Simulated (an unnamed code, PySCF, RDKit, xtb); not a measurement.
# Isomers of CH4ClNO2W, a sample narrowed down

A sample of isomers of CH4ClNO2W is drawn. Aim: find which of them has the lowest free energy at 298.15 K, then its properties. The sample is small against all isomers, and the most stable one of this formula need not be in it. One structure proposed beforehand is put among the starts (marked given), to see whether the search confirms or beats it.

Plan: many cheap relaxations first (GFN2-xTB), then density-functional screening, relaxation at PBE0-D4/def2-SVP, vibrations (at GFN2-xTB) and a final energy. The numbers are computed, not measured.

1 further run of the same task is left out (set aside as unsound or not needed).

## 1. Possible bonding patterns

Isomers were drawn by moving bonds and hydrogen atoms under normal valences; this is a sample, not all of them. O–O, O–halogen and N–halogen bonds and N–N–N chains are not drawn. That gives 1 candidate.

```
label                    SMILES     spin
 c296  C[N]=[W](=[O])([OH])[Cl]  singlet
```

Candidates are built by distance geometry, with a force field where one applies, in up to four conformers (letters a to d). 6 more come from a given structure, shaken or with two atoms exchanged.

## 2. First filter: tight binding

All 10 starts are relaxed the same way. One of them, c864 (given structure shaken), in full:

start.xyz

```xyz
10
c864
C      0.179734    -1.837905     1.412192
Cl    -1.708953     2.532317    -0.818937
N     -0.476892    -0.724459    -0.025338
O     -0.169411    -0.119436    -2.406144
O      2.169286     1.394715    -1.329022
W     -0.064346     1.023944    -0.831177
H      0.085339    -1.897940     1.484750
H     -0.468284    -2.550402     1.406948
H     -0.621272    -1.062494     1.989917
H      2.412676     2.065580    -1.207554
```

On the command line:

```bash
$ xtb start.xyz --gfn 2 --opt
```

The program printed (excerpt; [...] marks lines left out):

```text
* xtb version 6.7.1
[...]
          :  # basis functions                  40          :
[...]
          :  # electrons                        38          :
[...]
          :  Hamiltonian                  GFN2-xTB          :
[...]
          :  net charge                          0          :
          :  unpaired electrons                  0          :
[...]
   *** convergence criteria satisfied after 47 iterations ***
[...]
   *** GEOMETRY OPTIMIZATION CONVERGED AFTER 34 ITERATIONS ***
[...]
   *** convergence criteria satisfied after 4 iterations ***
[...]
         ::                     SUMMARY                     ::
         :::::::::::::::::::::::::::::::::::::::::::::::::::::
         :: total energy             -22.310673155444 Eh    ::
         :: gradient norm              0.000727754409 Eh/a0 ::
         :: HOMO-LUMO gap              2.578237103626 eV    ::
         ::.................................................::
         :: SCC energy               -22.445634418425 Eh    ::
         :: -> isotropic ES            0.028309332623 Eh    ::
         :: -> anisotropic ES          0.003799416671 Eh    ::
         :: -> anisotropic XC          0.001573003727 Eh    ::
         :: -> dispersion             -0.007378583316 Eh    ::
         :: repulsion energy           0.134961262981 Eh    ::
         :: add. restraining           0.000000000000 Eh    ::
         :: total charge               0.000000000000 e     ::
         :::::::::::::::::::::::::::::::::::::::::::::::::::::
[...]
        19        2.0000           -0.3649984              -9.9321 (HOMO)
        20                         -0.2702499              -7.3539 (LUMO)
[...]
     #   Z          covCN         q      C6AA      α(0)
     1   6          3.695    -0.007    20.884     6.538
     2  17          0.864    -0.106   102.403    15.481
     3   7          1.792    -0.367    30.402     8.167
     4   8          0.830    -0.473    23.210     6.459
     5   8          1.632    -0.444    21.724     6.291
     6  74          3.421     0.876   414.712    44.915
     7   1          0.924     0.065     2.144     2.290
     8   1          0.923     0.067     2.123     2.279
     9   1          0.924     0.052     2.289     2.366
    10   1          0.805     0.337     0.619     1.236
[...]
     #   Z sym  total        # sym  WBO       # sym  WBO       # sym  WBO
 ---------------------------------------------------------------------------
     1   6      3.984 --     3      1.033     9      0.962     7      0.950
                             8      0.941
     2  17      1.527 --     6      1.275
     3   7      3.399 --     6      2.138     1      1.033
     4   8      2.412 --     6      2.158
     5   8      2.301 --     6      1.260    10      0.832
     6  74      7.074 --     4      2.158     3      2.138     2      1.275
                             5      1.260
     7   1      0.996 --     1      0.950
     8   1      0.996 --     1      0.941
     9   1      0.997 --     1      0.962
    10   1      0.886 --     5      0.832
 ---------------------------------------------------------------------------
[...]
molecular dipole:
                 x           y           z       tot (Debye)
 q only:        0.836       0.334       1.073
   full:        1.376       0.946       0.741       4.643
molecular quadrupole (traceless):
[...]
          | TOTAL ENERGY              -22.310673155444 Eh   |
          | GRADIENT NORM               0.000727754409 Eh/α |
          | HOMO-LUMO GAP               2.578237103626 eV   |
           -------------------------------------------------
[...]
```

## 3. The minima found

10 of the 10 relaxations converged; 4 ended on a minimum already found. 6 distinct structures remain:

```
label    start                   SMILES after     spin  energy (kcal/mol)
 c009  altered   [CH3][N]1[O][WH]1([O])[Cl] ‡  singlet                0.0
c296b    drawn       C[N]=[W](=[O])([OH])[Cl]  singlet               28.6
 c775  altered       C[N]=[W](=[O])([OH])[Cl]  singlet               28.8
 c720  altered   [CH3][N]1[O][WH]1([O])[Cl] ‡  triplet               53.5
 c685  altered       C[N]=[W](=[O])([OH])[Cl]  triplet               81.0
 c376  altered  [NH2][C][W]([OH])([OH])[Cl] ‡  triplet               93.5
```

‡ marks the bonded skeleton alone, with all bonds drawn single: no Lewis structure was assigned that passes a check against the bond lengths.

GFN2-xTB has no spin polarisation, so it can't rank spin states and is rough for open shells.

## 4. Single points on the low minima

A choice of the minima (the low ones first, few conformers of a pattern, up to a cap) and the lowest that fell apart get a single point at r2SCAN-D4/def2-SVP on the tight-binding geometry. The lowest singlets are also tried as triplets at the same geometry (label ending in t). The first, c296b:

input.yaml

```yaml
crystal:
  periodic: [false, false, false]
  atoms:
    - {symbol: C, position_ang: [-1.643812, 1.519292, 1.511142]}
    - {symbol: Cl, position_ang: [-2.580136, -0.001298, -2.523163]}
    - {symbol: N, position_ang: [-1.718776, 0.523680, 0.499791]}
    - {symbol: O, position_ang: [-3.745539, -1.425753, 0.003940]}
    - {symbol: O, position_ang: [-0.944354, -2.197103, -0.571347]}
    - {symbol: W, position_ang: [-2.241019, -0.853872, -0.504824]}
    - {symbol: H, position_ang: [-0.704171, 1.439425, 2.070283]}
    - {symbol: H, position_ang: [-2.482878, 1.422191, 2.213945]}
    - {symbol: H, position_ang: [-1.682007, 2.518157, 1.062045]}
    - {symbol: H, position_ang: [-0.300707, -2.862703, -0.299248]}
basis:
  gaussian:
    orbitals: def2-SVP
hamiltonian:
  xc: r2scan
  dispersion: d4
scf:
  lower_state_search: "off"
output:
  orbitals: {seedname: orbitals}
```

On the command line:

```bash
$ dft run input.yaml --threads 2 --pin off --max-ram 6090MiB --events-out events.jsonl --progress --plain --runs-dir runs
```

The program printed (excerpt; [...] marks lines left out):

```text
Warning: RAYON_NUM_THREADS=2 ignored (pool sized by the plan → 2); use --threads N
Functional definition: r2SCAN
  name "r2SCAN"
[...]
1350 factors; their error is unknown
[...]
mean field -21027.17029936 eV, -772.7342557735 hartree, gradient 3.3e-6 eV, S^2 0.000000; 0 other end points of the search recorded, 0 dependent functions left out
reference -21027.17032179 eV, -772.7342565978 hartree; 32, 32 occupied and 94, 94 virtual orbitals, 1350 factors
Total energy: -21027.23628935 eV, -772.7366808608 hartree
Checks for a lower state left out: stability, starts, cluster_reference, orbital_swaps, neighbouring_geometries, increment
```

It took 3.9 s on 2 threads of Arm Neoverse V2, shared host; peak memory 0.16 GiB.

Relative energies in kcal/mol, each column from its lowest structure that stays in one piece:

```csv
label,SMILES,spin,GFN2-xTB,r2SCAN-D4/def2-SVP
c296b,C[N]=[W](=[O])([OH])[Cl],singlet,28.6,0.0
c775,C[N]=[W](=[O])([OH])[Cl],singlet,28.8,0.5
c009,[CH3][N]1[O][WH]1([O])[Cl] ‡,singlet,0.0,78.6
c296bt,C[N]=[W](=[O])([OH])[Cl],triplet,–,83.5
c720,[CH3][N]1[O][WH]1([O])[Cl] ‡,triplet,53.5,92.2
c009t,[CH3][N]1[O][WH]1([O])[Cl] ‡,triplet,–,119.3
```

‡ marks the bonded skeleton alone, with all bonds drawn single: no Lewis structure was assigned that passes a check against the bond lengths.

## 5. Refinement at PBE0-D4/def2-SVP

3 candidates are relaxed at PBE0-D4/def2-SVP (chosen among the lowest in one piece). The first, c296b:

input.yaml

```yaml
basis:
  gaussian: {orbitals: def2-SVP}
crystal:
  periodic: [false, false, false]
  atoms:
    - symbol: C
      position_ang: [-1.643812, 1.519292, 1.511142]
    - symbol: Cl
      position_ang: [-2.580136, -0.001298, -2.523163]
    - symbol: N
      position_ang: [-1.718776, 0.523680, 0.499791]
    - symbol: O
      position_ang: [-3.745539, -1.425753, 0.003940]
    - symbol: O
      position_ang: [-0.944354, -2.197103, -0.571347]
    - symbol: W
      position_ang: [-2.241019, -0.853872, -0.504824]
    - symbol: H
      position_ang: [-0.704171, 1.439425, 2.070283]
    - symbol: H
      position_ang: [-2.482878, 1.422191, 2.213945]
    - symbol: H
      position_ang: [-1.682007, 2.518157, 1.062045]
    - symbol: H
      position_ang: [-0.300707, -2.862703, -0.299248]
hamiltonian: {xc: {name: PBE0}, dispersion: d4}
scf: {lower_state_search: off}
relax: {f_tol: 0.006}
```

On the command line:

```bash
$ dft run input.yaml --threads 2 --pin off --max-ram 6090MiB --events-out events.jsonl --progress --plain --runs-dir runs
```

The program printed (excerpt; [...] marks lines left out):

```text
Warning: RAYON_NUM_THREADS=2 ignored (pool sized by the plan → 2); use --threads N
[...]
Functional definition: PBE0
  name "PBE0"
[...]
1343 factors; integrals over basis functions are off by at most 2.5e-4 eV
[...]
mean field -21018.24943831 eV, -772.4064201766 hartree, gradient 2.0e-6 eV, S^2 0.000000; 0 other end points of the search recorded, 0 dependent functions left out
[...]
reference -21018.24948784 eV, -772.4064219969 hartree; 32, 32 occupied and 94, 94 virtual orbitals, 1343 factors
relax step   1: F+E_penalty+E_count = -21018.47919131 eV  Δ(F+E_penalty+E_count) = +0.000e0 eV  max|allowed force component| = 1.834e0 eV/Å  Δτ_max = 0.0000 Å  (19 SCF iters, accepted)
[...]
relax step   5: F+E_penalty+E_count = -21018.67578794 eV  Δ(F+E_penalty+E_count) = +1.548e-3 eV  max|allowed force component| = 1.397e0 eV/Å  Δτ_max = 0.1862 Å  (29 SCF iters, rejected (line search))
[...]
Atom 1 at    -2.643777     0.041775    -2.664593 Å, force    -0.001422     0.000471    -0.000416 eV/Å
Atom 2 at    -1.609353     0.445492     0.407501 Å, force    -0.000454    -0.000763    -0.000986 eV/Å
Atom 3 at    -3.752608    -1.282708     0.149408 Å, force    -0.001706     0.000704    -0.001026 eV/Å
Atom 4 at    -1.076519    -2.290907    -0.514418 Å, force    -0.000656     0.000342    -0.001356 eV/Å
Atom 5 at    -2.273527    -0.833657    -0.567861 Å, force     0.002798    -0.001141     0.002114 eV/Å
Atom 6 at    -0.718329     1.275384     2.091479 Å, force    -0.000299    -0.000235    -0.000187 eV/Å
Atom 7 at    -2.510244     1.266864     2.113024 Å, force     0.000638     0.000194    -0.000269 eV/Å
Atom 8 at    -1.620138     2.412240     1.063208 Å, force     0.000222    -0.000804     0.000159 eV/Å
Atom 9 at    -0.217347    -2.338508    -0.083238 Å, force     0.001362    -0.000249     0.001198 eV/Å
Dipole moment:     0.682123     0.196950     0.413233 e Å
Checks for a lower state left out: stability, starts, cluster_reference, orbital_swaps, neighbouring_geometries, increment
```

Wall time 62 s (2 threads of Arm Neoverse V2, shared host); peak memory 0.28 GiB.

Energy change by step (eV): 0.0000, -0.1547, -0.1761, -0.1981, -0.1966, -0.2341, -0.2532, -0.2544, -0.2669, -0.2728, -0.2734, -0.2735, -0.2738, -0.2738, -0.2738, -0.2738.

After the run. Bond lengths: C1–N3 1.418 Å, Cl2–W6 2.302 Å, N3–W6 1.740 Å, O4–W6 1.704 Å, O5–W6 1.887 Å, C1–H7 1.103 Å, C1–H8 1.105 Å, C1–H9 1.103 Å, O5–H10 0.962 Å. Some angles: C1–N3–W6 154.6°, Cl2–W6–N3 107.0°, Cl2–W6–O4 110.1°, Cl2–W6–O5 114.9°, N3–W6–O4 106.8°, N3–W6–O5 108.0°, O4–W6–O5 109.6°, N3–C1–H7 110.4°, N3–C1–H8 111.9°, N3–C1–H9 110.0°.

## 6. After refinement

```
label     spin  r2SCAN-D4/def2-SVP (kcal/mol)  PBE0-D4/def2-SVP, relaxed (kcal/mol)     time                   note
c296b  singlet                            0.0                                   0.0     62 s                       
 c775  singlet                            0.5                                   0.0  1.8 min  same minimum as c296b
 c009  singlet                           78.6                                  73.7     65 s
```

c296b: Bond lengths: C1–N3 1.418 Å, Cl2–W6 2.302 Å, N3–W6 1.740 Å, O4–W6 1.704 Å, O5–W6 1.887 Å, C1–H7 1.103 Å, C1–H8 1.105 Å, C1–H9 1.103 Å, O5–H10 0.962 Å. Some angles: C1–N3–W6 154.6°, Cl2–W6–N3 107.0°, Cl2–W6–O4 110.1°, Cl2–W6–O5 114.9°, N3–W6–O4 106.8°, N3–W6–O5 108.0°, O4–W6–O5 109.6°, N3–C1–H7 110.4°, N3–C1–H8 111.9°, N3–C1–H9 110.0°.

c775: Bond lengths: C1–N3 1.418 Å, Cl2–W6 2.302 Å, N3–W6 1.740 Å, O4–W6 1.704 Å, O5–W6 1.887 Å, C1–H7 1.105 Å, C1–H8 1.103 Å, C1–H9 1.103 Å, O5–H10 0.963 Å. Some angles: C1–N3–W6 154.7°, Cl2–W6–N3 107.0°, Cl2–W6–O4 110.1°, Cl2–W6–O5 114.9°, N3–W6–O4 106.8°, N3–W6–O5 108.0°, O4–W6–O5 109.6°, N3–C1–H7 111.8°, N3–C1–H8 110.0°, N3–C1–H9 110.4°.

c009: Bond lengths: C1–N3 1.428 Å, N3–O5 1.383 Å, Cl2–W6 2.298 Å, N3–W6 1.867 Å, O4–W6 1.692 Å, O5–W6 2.016 Å, C1–H7 1.097 Å, C1–H8 1.103 Å, C1–H9 1.102 Å, W6–H10 1.706 Å. Some angles: C1–N3–O5 117.9°, C1–N3–W6 150.9°, O5–N3–W6 75.0°, N3–O5–W6 63.5°, Cl2–W6–N3 131.3°, Cl2–W6–O4 105.4°, Cl2–W6–O5 89.8°, N3–W6–O4 107.6°, N3–W6–O5 41.5°, O4–W6–O5 131.9°.

## 7. Are they minima? Harmonic frequencies

The lowest few in one piece go on as finalists. In this search the thermal terms come from GFN2-xTB at its own nearest minimum. The first, c296b:

start.xyz

```xyz
10
c296b
C     -1.621558     1.386041     1.468054
Cl    -2.643777     0.041775    -2.664593
N     -1.609353     0.445492     0.407501
O     -3.752608    -1.282708     0.149408
O     -1.076519    -2.290907    -0.514418
W     -2.273527    -0.833657    -0.567861
H     -0.718329     1.275384     2.091479
H     -2.510244     1.266864     2.113024
H     -1.620138     2.412240     1.063208
H     -0.217347    -2.338508    -0.083238
```

On the command line:

```bash
$ xtb start.xyz --gfn 2 --ohess tight
```

The program printed (excerpt; [...] marks lines left out):

```text
* xtb version 6.7.1
[...]
          :  # basis functions                  40          :
[...]
          :  # electrons                        38          :
[...]
          :  Hamiltonian                  GFN2-xTB          :
[...]
          :  net charge                          0          :
          :  unpaired electrons                  0          :
[...]
   *** convergence criteria satisfied after 26 iterations ***
[...]
   *** GEOMETRY OPTIMIZATION CONVERGED AFTER 19 ITERATIONS ***
[...]
   *** convergence criteria satisfied after 4 iterations ***
[...]
         ::                     SUMMARY                     ::
         :::::::::::::::::::::::::::::::::::::::::::::::::::::
         :: total energy             -22.310698676931 Eh    ::
         :: gradient norm              0.000200805816 Eh/a0 ::
         :: HOMO-LUMO gap              2.573811626185 eV    ::
         ::.................................................::
         :: SCC energy               -22.445843051980 Eh    ::
         :: -> isotropic ES            0.028404293674 Eh    ::
         :: -> anisotropic ES          0.003776592532 Eh    ::
         :: -> anisotropic XC          0.001514741976 Eh    ::
         :: -> dispersion             -0.007382509805 Eh    ::
         :: repulsion energy           0.135144375049 Eh    ::
         :: add. restraining           0.000000000000 Eh    ::
         :: total charge               0.000000000000 e     ::
         :::::::::::::::::::::::::::::::::::::::::::::::::::::
[...]
        19        2.0000           -0.3646305              -9.9221 (HOMO)
        20                         -0.2700433              -7.3483 (LUMO)
[...]
molecular dipole:
                 x           y           z       tot (Debye)
 q only:        1.393       0.137       0.184
   full:        1.728      -0.620      -0.127       4.678
molecular quadrupole (traceless):
[...]
          | TOTAL ENERGY              -22.310698677261 Eh   |
          | TOTAL ENTHALPY            -22.244899768543 Eh   |
          | TOTAL FREE ENERGY         -22.291645557166 Eh   |
          | GRADIENT NORM               0.000200379887 Eh/α |
[...]
```

## 8. Thermal terms of the finalists

As xtb prints them, at 298.15 K, with its own treatment of low modes:

| label | SMILES | spin | lowest mode (cm⁻¹) | zero-point (kcal/mol) | G − E (kcal/mol) |
| --- | --- | --- | --- | --- | --- |
| c296b | C[N]=[W](=[O])([OH])[Cl] | singlet | 45 | 34.7 | 12.0 |
| c009 | [CH3][N]1[O][WH]1([O])[Cl] ‡ | singlet | 69 | 33.8 | 12.3 |

‡ marks the bonded skeleton alone, with all bonds drawn single: no Lewis structure was assigned that passes a check against the bond lengths.

## 9. Energies at the top level

Each finalist gets a single point at CCSD(T)/def2-SVP + MP2/def2-TZVPP - MP2/def2-SVP.

c296b, CCSD(T)/def2-SVP:

input.yaml

```yaml
crystal:
  periodic: [false, false, false]
  atoms:
    - {symbol: C, position_ang: [-1.621558, 1.386041, 1.468054]}
    - {symbol: Cl, position_ang: [-2.643777, 0.041775, -2.664593]}
    - {symbol: "N", position_ang: [-1.609353, 0.445492, 0.407501]}
    - {symbol: O, position_ang: [-3.752608, -1.282708, 0.149408]}
    - {symbol: O, position_ang: [-1.076519, -2.290907, -0.514418]}
    - {symbol: W, position_ang: [-2.273527, -0.833657, -0.567861]}
    - {symbol: H, position_ang: [-0.718329, 1.275384, 2.091479]}
    - {symbol: H, position_ang: [-2.510244, 1.266864, 2.113024]}
    - {symbol: H, position_ang: [-1.620138, 2.412240, 1.063208]}
    - {symbol: H, position_ang: [-0.217347, -2.338508, -0.083238]}
basis:
  gaussian: {orbitals: def2-SVP}
correlation: {method: ccsd_t, frozen_orbitals: {W: 0, O: 1, C: 1, H: 0, "N": 1, Cl: 5}}
```

On the command line:

```bash
$ dft run input.yaml --threads 2 --pin off --max-ram 6090MiB --events-out events.jsonl --progress --plain --runs-dir runs
```

The program printed (excerpt; [...] marks lines left out):

```text
Warning: RAYON_NUM_THREADS=2 ignored (pool sized by the plan → 2); use --threads N
Functional definition: HF
  name "HF"
[...]
1226 factors; integrals over basis functions are off by at most 1.5e-3 eV
[...]
mean field -20953.69099094 eV, -770.0339409952 hartree, gradient 5.8e-6 eV, S^2 0.000000; 0 other end points of the search recorded, 0 dependent functions left out
9 core orbitals not correlated: weight in the atoms' cores, before any rotation towards them, 1.000 or more for the frozen orbitals, at most 0.000 for the correlated occupied ones
reference -20953.69099094 eV, -770.0339409952 hartree; 23, 23 occupied and 94, 94 virtual orbitals, 1226 factors
second order -33.16222348 eV of doubles, -0.00000000 eV of singles
cycle   1  -30.24542820 eV  change     2.9e0 eV  update   2.8e-1
[...]
cycle  14  -32.22706871 eV  change    1.5e-5 eV  update   3.3e-6
perturbative correction -1.47386886 eV, -0.0541636816 hartree
Total energy: -20987.39192851 eV, -771.2724276075 hartree
```

Run time: 50 s. Hardware: 2 threads of Arm Neoverse V2, shared host; peak memory 0.92 GiB.

## 10. c296b at MP2/def2-TZVPP

input.yaml: that of step 9 with these lines changed.

```diff
@@ -1 +1,4 @@
+basis:
+  gaussian:
+    orbitals: def2-TZVPP
 crystal:
@@ -5,3 +8,3 @@
     - {symbol: Cl, position_ang: [-2.643777, 0.041775, -2.664593]}
-    - {symbol: "N", position_ang: [-1.609353, 0.445492, 0.407501]}
+    - {symbol: N, position_ang: [-1.609353, 0.445492, 0.407501]}
     - {symbol: O, position_ang: [-3.752608, -1.282708, 0.149408]}
@@ -13,4 +16,4 @@
     - {symbol: H, position_ang: [-0.217347, -2.338508, -0.083238]}
-basis:
-  gaussian: {orbitals: def2-SVP}
-correlation: {method: ccsd_t, frozen_orbitals: {W: 0, O: 1, C: 1, H: 0, "N": 1, Cl: 5}}
+correlation:
+  method: mp2
+  frozen_orbitals: {W: 0, O: 1, C: 1, H: 0, "N": 1, Cl: 5}
```

On the command line:

```bash
$ dft run input.yaml --threads 2 --pin off --max-ram 6090MiB --events-out events.jsonl --progress --plain --runs-dir runs
```

The program printed:

```text
Warning: RAYON_NUM_THREADS=2 ignored (pool sized by the plan → 2); use --threads N
Functional definition: HF
  name "HF"
  exchange = exact_x
  correlation = 0
1739 factors; integrals over basis functions are off by at most 9.3e-4 eV
mean field evaluation 1: about -20955.1263 eV, gradient 7.9e1 eV
mean field evaluation 2: about -20955.4689 eV, gradient 7.9e1 eV
mean field evaluation 4: about -20966.8382 eV, gradient 1.1e1 eV
mean field evaluation 8: about -20967.1222 eV, gradient 1.3e0 eV
mean field evaluation 16: about -20967.1291 eV, gradient 1.9e-6 eV
mean field -20967.12909299 eV, -770.5277821367 hartree, gradient 2.2e-6 eV, S^2 0.000000; 0 other end points of the search recorded, 0 dependent functions left out
9 core orbitals not correlated: weight in the atoms' cores, before any rotation towards them, 1.000 or more for the frozen orbitals, at most 0.000 for the correlated occupied ones
reference -20967.12909299 eV, -770.5277821367 hartree; 23, 23 occupied and 246, 246 virtual orbitals, 1739 factors
second order -42.84037354 eV of doubles, -0.00000000 eV of singles
Total energy: -21009.96946653 eV, -772.1021368263 hartree
```

Wall time 11 s (2 threads of Arm Neoverse V2, shared host); peak memory 0.77 GiB.

(Part 1 of 2 ends here.)
